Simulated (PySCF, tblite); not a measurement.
# C₅H₁₂BOP: geometry, infrared bands and NMR shifts

What infrared bands and NMR shifts should C₅H₁₂BOP (`CC#C[B-](C)([PH3+])OC`) show?

Programs: tblite 0.8.0 and PySCF 2.14.0, with density-fitted response routines of our own. Each step states its level of theory. These are calculated values for one molecule in the gas phase, unless marked as measured. Atoms count from 0, in the outputs and in this text.

### Step 1. The starting structure

20 atoms, charge 0, multiplicity 1; geometry from: force field or distance geometry start.

Bonds of the start (Å): C0–C1 1.48, C1–C2 1.21, C2–B3 1.56, B3–C4 1.61, B3–P5 1.93, B3–O6 1.44, O6–C7 1.40, C0–H8 1.12, C0–H9 1.11, C0–H10 1.09, C4–H11 1.13, C4–H12 1.10, C4–H13 1.12, P5–H14 1.43, P5–H15 1.38, P5–H16 1.39, C7–H17 1.10, C7–H18 1.10, C7–H19 1.13.

### Step 2. Optimising the geometry with GFN2-xTB

The job: settings as JSON, then the geometry in Å.

```
{"job": {"kind": "relax", "xc": "GFN2-xTB", "basis": "xTB"}, "charge": 0, "multiplicity": 1}
C      3.821400    -0.178600    -0.039000
C      2.343300    -0.072000    -0.073200
C      1.135000     0.002000    -0.070000
B     -0.421400     0.101200    -0.079500
C     -0.804000     1.428400     0.739600
P     -1.159800    -1.432200     0.822600
O     -0.862100     0.154700    -1.452600
C     -2.264500     0.205800    -1.434900
H      4.150800    -1.103500     0.499900
H      4.182000     0.682500     0.560700
H      4.167800    -0.214200    -1.073700
H     -1.277400     2.133600    -0.003500
H     -1.489700     1.207600     1.575700
H      0.152000     1.918200     1.064200
H     -0.019200    -2.183400     1.231500
H     -1.874800    -2.256300    -0.017000
H     -1.844000    -1.041200     1.970300
H     -2.696000    -0.145500    -2.388200
H     -2.607500    -0.444200    -0.614200
H     -2.637200     1.247600    -1.221800
```

On the command line:

```sh
$ OMP_NUM_THREADS=1 python probes_run.py task.json out
```

This one command runs all jobs of the session in turn.

The log of the run:

```text
step      E/eV     max force
  0    -667.60204    2.313
  1    -667.88201    1.625
  2    -668.01105    4.655
  3    -668.19007    2.493
  4    -668.30445    1.105
  5    -668.43489    0.749
  6    -668.49942    0.778
  7    -668.55242    0.715
  8    -668.60276    0.506
  9    -668.65436    0.508
 10    -668.71616    0.604
 11    -668.78768    0.879
 12    -668.86536    1.093
 13    -668.93745    0.919
 14    -669.00127    0.693
 15    -669.07840    0.557
 16    -669.11550    0.454
 17    -669.15210    0.557
 18    -669.18400    0.510
 19    -669.21547    0.364
 20    -669.23625    0.280
 21    -669.24833    0.260
 22    -669.25779    0.225
 23    -669.26921    0.236
 24    -669.27961    0.218
 25    -669.28869    0.177
 26    -669.29599    0.184
 27    -669.30196    0.194
 28    -669.30686    0.157
 29    -669.31020    0.106
 30    -669.31221    0.076
 31    -669.31367    0.087
 32    -669.31504    0.093
 33    -669.31637    0.077
 34    -669.31747    0.074
 35    -669.31836    0.075
 36    -669.31916    0.067
 37    -669.31986    0.058
 38    -669.32042    0.060
 39    -669.32094    0.060
 40    -669.32155    0.066
 41    -669.32235    0.075
 42    -669.32328    0.070
 43    -669.32425    0.097
 44    -669.32520    0.109
 45    -669.32615    0.088
 46    -669.32700    0.069
 47    -669.32765    0.064
 48    -669.32823    0.083
 49    -669.32893    0.094
 50    -669.32985    0.091
 51    -669.33082    0.085
 52    -669.33165    0.058
 53    -669.33240    0.069
 54    -669.33328    0.069
 55    -669.33427    0.077
 56    -669.33517    0.070
 57    -669.33590    0.066
 58    -669.33664    0.073
 59    -669.33765    0.084
 60    -669.33906    0.104
 61    -669.34068    0.114
 62    -669.34242    0.117
 63    -669.34466    0.119
 64    -669.34542    0.269
 65    -669.35086    0.197
 66    -669.35467    0.146
 67    -669.35899    0.237
 68    -669.36091    0.124
 69    -669.36263    0.084
 70    -669.36417    0.130
 71    -669.36572    0.142
 72    -669.36774    0.079
 73    -669.36820    0.076
 74    -669.36935    0.055
 75    -669.37107    0.057
 76    -669.37329    0.085
 77    -669.37413    0.107
 78    -669.37538    0.106
 79    -669.37602    0.063
 80    -669.37713    0.064
 81    -669.37754    0.063
 82    -669.37810    0.059
 83    -669.37854    0.050
 84    -669.37900    0.057
 85    -669.37948    0.062
 86    -669.38001    0.050
 87    -669.38051    0.156
 88    -669.38119    0.087
 89    -669.38217    0.051
 90    -669.38283    0.057
 91    -669.38341    0.061
 92    -669.38433    0.063
 93    -669.38537    0.062
 94    -669.38666    0.067
 95    -669.38793    0.064
 96    -669.38895    0.056
 97    -669.38963    0.063
 98    -669.38992    0.062
 99    -669.39048    0.050
100    -669.39080    0.054
101    -669.39125    0.041
102    -669.39162    0.057
103    -669.39221    0.070
104    -669.39309    0.093
105    -669.39444    0.102
106    -669.39584    0.108
107    -669.39658    0.158
108    -669.39712    0.078
109    -669.39733    0.142
110    -669.39751    0.059
111    -669.39760    0.031
112    -669.39775    0.022
113    -669.39784    0.024
114    -669.39791    0.019
115    -669.39796    0.017
116    -669.39803    0.016
117    -669.39808    0.017
118    -669.39812    0.017
119    -669.39815    0.014
120    -669.39818    0.018
121    -669.39823    0.025
122    -669.39830    0.025
123    -669.39840    0.023
124    -669.39857    0.028
125    -669.39887    0.040
126    -669.39936    0.063
127    -669.40001    0.077
128    -669.40074    0.073
129    -669.40137    0.064
130    -669.40191    0.048
131    -669.40232    0.055
132    -669.40259    0.095
133    -669.40308    0.057
134    -669.40350    0.050
135    -669.40397    0.037
136    -669.40439    0.036
137    -669.40480    0.053
138    -669.40505    0.037
139    -669.40368    0.259
140    -669.40532    0.027
141    -669.40547    0.024
142    -669.40464    0.234
143    -669.40579    0.024
144    -669.40596    0.021
145    -669.40498    0.230
146    -669.40621    0.020
147    -669.40638    0.021
148    -669.40574    0.223
149    -669.40673    0.021
150    -669.40696    0.029
151    -669.40657    0.225
152    -669.40752    0.032
153    -669.40783    0.037
154    -669.40784    0.199
155    -669.40874    0.027
156    -669.40911    0.023
157    -669.40920    0.117
158    -669.40984    0.032
159    -669.40999    0.031
160    -669.41025    0.028
161    -669.41041    0.034
162    -669.41085    0.068
163    -669.41120    0.071
164    -669.41187    0.051
165    -669.41256    0.061
166    -669.41346    0.073
167    -669.41467    0.106
168    -669.41627    0.120
169    -669.41838    0.134
170    -669.42046    0.111
171    -669.42249    0.093
172    -669.42402    0.074
173    -669.42562    0.077
174    -669.42709    0.080
175    -669.42826    0.109
176    -669.42922    0.133
177    -669.43034    0.151
178    -669.43164    0.126
179    -669.43401    0.109
180    -669.43511    0.083
181    -669.43740    0.113
182    -669.43930    0.175
183    -669.44223    0.175
184    -669.44482    0.136
185    -669.44871    0.181
186    -669.45244    0.241
187    -669.45869    0.303
188    -669.46335    0.324
189    -669.46977    0.388
190    -669.47773    0.225
191    -669.48361    0.214
192    -669.49166    0.452
193    -669.49790    0.214
194    -669.50249    0.235
195    -669.50618    0.303
196    -669.51210    0.154
197    -669.51816    0.139
198    -669.52147    0.337
199    -669.52683    0.168
200    -669.53029    0.142
201    -669.53421    0.208
202    -669.53661    0.120
203    -669.53823    0.115
204    -669.54043    0.098
205    -669.54211    0.100
206    -669.54348    0.121
207    -669.54576    0.096
208    -669.54882    0.121
209    -669.55196    0.144
210    -669.55476    0.178
211    -669.55770    0.120
212    -669.55998    0.115
213    -669.56260    0.122
214    -669.56467    0.089
215    -669.56724    0.090
216    -669.56871    0.103
217    -669.57009    0.082
218    -669.57156    0.081
219    -669.57284    0.083
220    -669.57351    0.055
221    -669.57410    0.050
222    -669.57470    0.050
223    -669.57520    0.041
224    -669.57552    0.035
225    -669.57573    0.029
226    -669.57590    0.026
227    -669.57605    0.026
228    -669.57619    0.025
229    -669.57631    0.028
230    -669.57644    0.033
231    -669.57660    0.036
232    -669.57680    0.037
233    -669.57703    0.041
234    -669.57734    0.056
235    -669.57777    0.054
236    -669.57840    0.065
237    -669.57925    0.081
238    -669.58039    0.115
239    -669.58179    0.117
240    -669.58318    0.105
241    -669.58454    0.068
242    -669.58446    0.231
243    -669.58603    0.048
244    -669.58642    0.046
245    -669.58696    0.079
246    -669.58724    0.038
247    -669.58764    0.035
248    -669.58790    0.026
249    -669.58804    0.025
250    -669.58819    0.025
251    -669.58841    0.031
252    -669.58857    0.027
253    -669.58872    0.031
254    -669.58885    0.027
255    -669.58908    0.030
256    -669.58931    0.032
257    -669.58965    0.046
258    -669.59005    0.057
259    -669.59046    0.058
260    -669.59074    0.061
261    -669.59111    0.048
262    -669.59146    0.044
263    -669.59183    0.044
264    -669.59217    0.048
265    -669.59252    0.048
266    -669.59275    0.043
267    -669.59281    0.074
268    -669.59297    0.028
269    -669.59306    0.019
270    -669.59316    0.012
271    -669.59322    0.012
272    -669.59326    0.014
273    -669.59331    0.019
274    -669.59337    0.023
275    -669.59343    0.022
276    -669.59349    0.016
277    -669.59354    0.017
278    -669.59359    0.016
279    -669.59364    0.020
280    -669.59369    0.020
281    -669.59372    0.014
282    -669.59375    0.010
283    -669.59376    0.007
```

Along the way: (not every step is listed)

| step | energy from step 0 (eV) | largest force (eV/Å) |
| --- | --- | --- |
| 0 | 0.0000 | 2.3131 |
| 1 | -0.2800 | 1.6249 |
| 2 | -0.4090 | 4.6551 |
| 3 | -0.5880 | 2.4935 |
| 4 | -0.7024 | 1.1052 |
| 5 | -0.8329 | 0.7488 |
| 6 | -0.8974 | 0.7781 |
| 7 | -0.9504 | 0.7154 |
| 8 | -1.0007 | 0.5062 |
| 35 | -1.7163 | 0.0746 |
| 62 | -1.7404 | 0.1175 |
| 89 | -1.7801 | 0.0507 |
| 116 | -1.7960 | 0.0160 |
| 143 | -1.8038 | 0.0244 |
| 170 | -1.8184 | 0.1109 |
| 197 | -1.9161 | 0.1387 |
| 224 | -1.9735 | 0.0347 |
| 251 | -1.9864 | 0.0315 |
| 278 | -1.9915 | 0.0164 |
| 279 | -1.9916 | 0.0202 |
| 280 | -1.9917 | 0.0195 |
| 281 | -1.9917 | 0.0140 |
| 282 | -1.9917 | 0.0104 |
| 283 | -1.9917 | 0.0067 |

Distances of close pairs at the start and the end, largest changes first:

| bond | before (Å) | after (Å) | change (Å) |
| --- | --- | --- | --- |
| B3–P5 | 1.926 | 3.513 | +1.587 |
| B3–O6 | 1.443 | 1.345 | -0.098 |
| C2–B3 | 1.560 | 1.518 | -0.041 |
| P5–H14 | 1.426 | 1.385 | -0.041 |
| C4–H11 | 1.129 | 1.090 | -0.039 |
| C0–C1 | 1.482 | 1.445 | -0.037 |
| C4–H13 | 1.122 | 1.086 | -0.036 |
| C7–H19 | 1.127 | 1.093 | -0.034 |

The final coordinates are the input of the step that follows.

### Step 3. Infrared spectrum with GFN2-xTB

The job: settings as JSON, then the geometry in Å.

```
{"job": {"kind": "ir", "xc": "GFN2-xTB", "basis": "xTB"}, "charge": 0, "multiplicity": 1}
C      3.581519    -0.481475     0.433949
C      2.219883    -0.032842     0.251259
C      1.081112     0.333422     0.095328
B     -0.330510     0.852614    -0.110976
C     -0.599442     2.421057    -0.213186
P     -1.130090    -2.568050    -0.103266
O     -1.312695    -0.061948    -0.204571
C     -2.663425     0.263362    -0.407196
H      3.596636    -1.451772     0.930198
H      4.134433     0.237285     1.038542
H      4.069499    -0.574345    -0.536375
H     -0.994724     2.679894    -1.195144
H     -1.342541     2.741807     0.516102
H      0.297841     3.011645    -0.053604
H     -0.949296    -2.241785     1.230568
H      0.169862    -2.228056    -0.428102
H     -0.773924    -3.897953     0.135056
H     -3.221790    -0.674213    -0.438074
H     -3.040947     0.885591     0.408308
H     -2.796549     0.796443    -1.351852
```

The log of the run:

```text
mode    cm-1     km/mol
  1     -19.0      0.35
  2      19.4      5.88
  3      37.1      0.09
  4      65.2      3.57
  5      80.4      2.30
  6     102.1      2.74
  7     120.1      6.27
  8     130.5      0.11
  9     152.6     10.51
 10     230.7      1.40
 11     234.9      1.50
 12     281.3      0.19
 13     326.7      2.05
 14     338.3      3.16
 15     344.4      0.59
 16     385.2     14.43
 17     432.0      2.96
 18     454.3     13.23
 19     630.3     13.83
 20     849.4     72.25
 21     859.0      5.84
 22     979.3     64.65
 23    1011.9      6.08
 24    1022.0     30.42
 25    1047.1    115.14
 26    1129.0      1.59
 27    1140.4      1.67
 28    1145.1      9.99
 29    1162.3     12.08
 30    1173.9     10.25
 31    1218.8    118.31
 32    1295.7    392.76
 33    1383.7      1.89
 34    1384.7     20.68
 35    1407.6     16.03
 36    1450.5      6.75
 37    1452.5      5.68
 38    1466.5      3.38
 39    1468.7      3.85
 40    1492.8      0.54
 41    1499.9      2.36
 42    2256.0    128.85
 43    2330.4    221.15
 44    2366.6    186.44
 45    2418.9    142.08
 46    2954.4     28.48
 47    2964.8     32.40
 48    2984.2     11.99
 49    3000.8     15.25
 50    3001.5     22.88
 51    3003.4     40.06
 52    3008.8     25.27
 53    3015.2     28.35
 54    3056.8     27.83
```

Which atoms move in the most intense modes:

| cm⁻¹ | km/mol | atoms |
| --- | --- | --- |
| 849 | 72.2 | H11 27 %, H12 26 %, B3 22 %, C4 17 % |
| 1047 | 115.1 | C7 29 %, O6 26 %, B3 23 % |
| 1219 | 118.3 | B3 38 %, O6 14 %, C2 11 %, C1 11 % |
| 1296 | 392.8 | B3 53 %, O6 23 % |
| 2256 | 128.8 | H16 78 %, H14 12 % |
| 2330 | 221.2 | C1 52 %, C2 46 % |
| 2367 | 186.4 | H14 58 %, H15 20 %, H16 19 % |
| 2419 | 142.1 | H15 69 %, H14 27 % |

The optimised geometry no longer has the bonds of the starting formula, so what follows describes that rearranged structure.

### Step 4. Nuclear shieldings: PBE0/pcSseg-1

Same as in step 3 but for these lines:

```diff
@@ -1,2 +1,2 @@
-{"job": {"kind": "ir", "xc": "GFN2-xTB", "basis": "xTB"}, "charge": 0, "multiplicity": 1}
+{"job": {"kind": "nmr", "xc": "PBE0", "basis": "pcSseg-1"}, "charge": 0, "multiplicity": 1}
 C      3.581519    -0.481475     0.433949
```

Method: GIAO PBE0/pcSseg-1 NMR shielding, non-relativistic, gas phase.

The log of the run:

```text
coarse grid: 16672 points
cycle   1  E = -638.4581798957  dE =  7.189e-01  |g| = 6.621e-01  |ddm| = 4.021e+00
cycle   2  E = -638.3545229702  dE =  1.037e-01  |g| = 9.765e-01  |ddm| = 1.376e+00
cycle   3  E = -638.5456475173  dE = -1.911e-01  |g| = 2.069e-01  |ddm| = 8.710e-01
cycle   4  E = -638.5552506438  dE = -9.603e-03  |g| = 6.017e-02  |ddm| = 1.945e-01
cycle   5  E = -638.5558431103  dE = -5.925e-04  |g| = 3.476e-02  |ddm| = 6.006e-02
cycle   6  E = -638.5561194464  dE = -2.763e-04  |g| = 3.777e-03  |ddm| = 2.659e-02
cycle   7  E = -638.5561226022  dE = -3.156e-06  |g| = 1.057e-03  |ddm| = 3.842e-03
final grid: 154848 points
cycle   8  E = -638.6134557416  dE = -3.909e-05  |g| = 1.118e-02  |ddm| = 3.752e-02
cycle   9  E = -638.6134312363  dE =  2.451e-05  |g| = 1.623e-02  |ddm| = 1.760e-02
cycle  10  E = -638.6134807683  dE = -4.953e-05  |g| = 2.215e-03  |ddm| = 1.074e-02
cycle  11  E = -638.6134818215  dE = -1.053e-06  |g| = 4.146e-04  |ddm| = 1.923e-03
cycle  12  E = -638.6134818527  dE = -3.120e-08  |g| = 2.248e-04  |ddm| = 4.421e-04
cycle  13  E = -638.6134818646  dE = -1.191e-08  |g| = 4.111e-05  |ddm| = 1.764e-04
cycle  14  E = -638.6134818650  dE = -4.416e-10  |g| = 7.802e-06  |ddm| = 4.889e-05
converged SCF energy = -638.6134818650

GIAO shielding tensors (ppm)
atom      isotropic    diamagn.    paramagn.     s11        s22        s33       span
  0 C      180.729     252.946     -72.217    172.877    173.555    195.754     22.877
  1 C       70.193     277.791    -207.598    -15.059      5.373    220.265    235.324
  2 C       93.984     258.798    -164.814     -1.632     11.451    272.133    273.765
  3 B       61.675     197.491    -135.815     20.206     64.774    100.046     79.841
  4 C      180.887     254.812     -73.925    169.586    182.153    190.924     21.338
  5 P      596.266     967.764    -371.498    551.112    609.221    628.466     77.355
  6 O      146.011     403.273    -257.263    -88.633    187.544    339.122    427.756
  7 C      134.135     242.827    -108.692    108.753    114.998    178.655     69.903
  8 H       29.541      30.146      -0.605     24.221     28.505     35.898     11.678
  9 H       29.532      27.503       2.029     24.416     27.781     36.398     11.982
 10 H       29.543      28.524       1.019     24.825     27.693     36.110     11.285
 11 H       31.384      30.986       0.398     27.260     29.699     37.193      9.933
 12 H       31.372      31.239       0.133     27.002     30.049     37.065     10.063
 13 H       30.860      31.545      -0.685     26.390     30.041     36.150      9.760
 14 H       30.111      32.662      -2.551     25.616     29.243     35.474      9.859
 15 H       29.357      33.328      -3.972     22.796     28.285     36.988     14.192
 16 H       30.414      30.710      -0.297     25.422     26.133     39.687     14.265
 17 H       27.185      29.251      -2.066     22.537     28.147     30.871      8.333
 18 H       28.333      29.448      -1.115     24.484     26.672     33.844      9.360
 19 H       28.339      29.202      -0.863     24.410     26.594     34.012      9.602
```

It took 30 s on 1 thread of Arm Neoverse V2, shared host; peak memory 0.84 GiB.

Shifts follow as δ = σ(reference) − σ, with reference shieldings (ppm) from runs at the same level and on the same kind of geometry: ¹H TMS 31.72, ¹³C TMS 186.9, ¹⁷O H2O 336.1, ³¹P H3PO4 318.4, ¹¹B BF3·OEt2 100.1. The references are single molecules in the gas phase, so shifts against H2O, NH3, PH3, H3PO4 or CFCl3 are not on the usual liquid scales and can be off by tens of ppm. Each atom is listed at this fixed geometry, with no averaging over motion; a spectrum would average atoms that exchange fast.

| atoms | σ (ppm) | δ (ppm) |
| --- | --- | --- |
| C1 | 70.2 | 116.7 |
| C2 | 94.0 | 92.9 |
| C7 | 134.1 | 52.8 |
| C0 | 180.7 | 6.2 |
| C4 | 180.9 | 6.0 |
| H17 | 27.18 | 4.53 |
| H18 | 28.33 | 3.38 |
| H19 | 28.34 | 3.38 |
| H15 | 29.36 | 2.36 |
| H9 | 29.53 | 2.19 |
| H8 | 29.54 | 2.18 |
| H10 | 29.54 | 2.17 |
| H14 | 30.11 | 1.61 |
| H16 | 30.41 | 1.30 |
| H13 | 30.86 | 0.86 |
| H12 | 31.37 | 0.34 |
| H11 | 31.38 | 0.33 |
| B3 | 61.7 | 38.4 |
| P5 | 596.3 | -277.9 |
| O6 | 146.0 | 190.1 |

Charges from the same density, by scheme (e):

| atoms | Mulliken | IAO | Hirshfeld | ESP fit |
| --- | --- | --- | --- | --- |
| C0 | -0.17 | -0.44 | -0.09 | -0.53 |
| C1 | -0.25 | 0.01 | -0.02 | 0.40 |
| C2 | -0.21 | -0.19 | -0.14 | -0.85 |
| B3 | 0.53 | 0.36 | 0.22 | 1.03 |
| C4 | -0.55 | -0.59 | -0.20 | -0.79 |
| P5 | -0.10 | 0.04 | 0.02 | -0.25 |
| O6 | -0.52 | -0.35 | -0.12 | -0.38 |
| C7 | -0.01 | -0.20 | -0.03 | -0.09 |

Mayer bond orders: C0–C1 1.19, C1–C2 2.58, C2–B3 1.02, B3–C4 1.02, B3–P5 -0.01, B3–O6 1.21, O6–C7 0.88.

### Step 5. Outcome

```
                                   quantity                                                                       value
  strongest single infrared mode (GFN2-xTB)                                                       1296 cm⁻¹, 393 km/mol
               zero-point energy (GFN2-xTB)                                                               96.9 kcal/mol
     ¹³C shifts against TMS (PBE0/pcSseg-1)                                             116.7, 92.9, 52.8, 6.2, 6.0 ppm
      ¹H shifts against TMS (PBE0/pcSseg-1)  4.53, 3.38, 3.38, 2.36, 2.19, 2.18, 2.17, 1.61, 1.30, 0.86, 0.34, 0.33 ppm
¹¹B shifts against BF3·OEt2 (PBE0/pcSseg-1)                                                                    38.4 ppm
   ³¹P shifts against H3PO4 (PBE0/pcSseg-1)                                                                  -277.9 ppm
     ¹⁷O shifts against H2O (PBE0/pcSseg-1)                                                                   190.1 ppm
```

**Reading.** The optimisation took 283 steps and gained 1.992 eV; among the close pairs (by a distance rule), B3–P5 changed most, from 1.926 to 3.513 Å. The lowest mode is slightly imaginary (19i cm⁻¹), a soft motion within the noise of the Hessian, so the minimum is not strictly shown. The strongest single mode, at 1296 cm⁻¹, moves mainly B3. Unscaled tight-binding wavenumbers are off by several per cent, some by more. Its intensities can rank the bands wrongly. The structure rearranged or came apart on optimisation; the results belong to the end geometry, not to the formula as drawn. Shifts at one fixed geometry are not the observed spectrum, which averages over the motion. At PBE0/pcSseg-1: Shielding is most anisotropic at O6 (span 428 ppm, paramagnetic term -257 ppm).
